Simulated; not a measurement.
# Zr3Sn2S7: the cost of one run

Computed with an electronic-structure code (DFT PBE+D3(BJ), scalar-relativistic, plane waves, PAW, unless a step's input says otherwise).

4 further runs of the same task are left out: 4 set aside as unsound or not needed. Runs told in other sessions of the task aren't counted.

## (1) The structure to begin with

Symmetry: P-3m1, No. 164, trigonal system. The conventional cell has a = 3.670 Å, b = 3.670 Å, c = 5.800 Å, α = 90.00°, β = 90.00°, γ = 120.00°. Sn (site symmetry -3m) has 6 S at 2.58 Å in its first shell of neighbours. S (site symmetry 3m) has 3 Sn at 2.58 Å in its first shell of neighbours.

Coordinates:

```cif
data_structure
_symmetry_space_group_name_H-M 'P 1'
_symmetry_Int_Tables_number 1
_cell_length_a 3.6697
_cell_length_b 3.6697
_cell_length_c 5.7999
_cell_angle_alpha 90.000
_cell_angle_beta 90.000
_cell_angle_gamma 120.000
_cell_volume 67.64
loop_
_atom_site_label
_atom_site_type_symbol
_atom_site_fract_x
_atom_site_fract_y
_atom_site_fract_z
_atom_site_occupancy
Sn1 Sn 0.00000 0.00000 0.00000 1
S1 S 0.66667 0.33333 0.25486 1
S2 S 0.33333 0.66667 0.74514 1
```

It is the result of an earlier relaxation at this level (volume 22.55 Å³/atom; gap on the mesh: 1.24 eV).

## (2) Building the stack

6 atoms of ZrS (111) lie on 6 atoms of SnS2 (001), with vacuum above and below. The planes that meet are S and S. The film is shifted by (0.5, 0.5) of the plane's vectors.

The stack as built. Layers, bottom to top:

```
plane  atoms per cell  height over the lowest (Å)
    1               S                        0.00
    2              Sn                        1.48
    3               S                        2.96
    4               S                        5.80
    5              Sn                        7.28
    6               S                        8.76
    7               S                        9.96
    8              Zr                       11.44
    9               S                       12.92
   10              Zr                       14.40
   11               S                       15.88
   12              Zr                       17.36
```

## (3) Relaxing the stack

The input, input.yaml:

```yaml
crystal:
  lattice:
    - [3.6697414822, 0.0, 0.0]
    - [-1.8348707411, 3.1780893489, 0.0]
    - [0.0, 0.0, 32.3642561963]
  atoms:
    - { symbol: S, position: [0.6666666667, 0.3333333333, 0.2317371348] }
    - { symbol: Sn, position: [0.0, 0.0, 0.277409255] }
    - { symbol: S, position: [0.3333333333, 0.6666666667, 0.3230813752] }
    - { symbol: S, position: [0.6666666667, 0.3333333333, 0.4109447447] }
    - { symbol: Sn, position: [0.0, 0.0, 0.4566168649] }
    - { symbol: S, position: [0.3333333333, 0.6666666667, 0.5022889851] }
    - { symbol: S, position: [0.8333333333, 0.1666666667, 0.5393669267] }
    - { symbol: Zr, position: [0.1666666667, 0.8333333333, 0.5851461144] }
    - { symbol: S, position: [0.5, 0.5, 0.6309253021] }
    - { symbol: Zr, position: [0.8333333333, 0.1666666667, 0.6767044898] }
    - { symbol: S, position: [0.1666666667, 0.8333333333, 0.7224836775] }
    - { symbol: Zr, position: [0.5, 0.5, 0.7682628652] }
basis:
  ecutwfc: 420
kpoints:
  mp_grid: { grid: [12, 12, 1] }
hamiltonian:
  xc: pbe
  dispersion: d3bj
scf:
  occupations: { method: gaussian, width: 0.1 }
output:
  forces: true
  eigenvalues: true
  populations: true
  write_density: true
  write_potential: true
  elf: true
  volumetric_format: npy
relax:
  adjacent_minimum: "off"
  f_tol: 0.03
  max_steps: 70
efield:
  axis: 3
  dipole_correction: true
  ramp_width: 0.04
```

Command:

```sh
$ dft run input.yaml --threads 4 --pin off --max-ram 10240MiB --backend cpu --events-out ev --progress --plain --runs-dir out
```

**Question.** How long does this run take on 4 threads of Arm Neoverse V2, shared host, and how much memory does it need?

About 15 min, with a peak of 1.3 GiB.
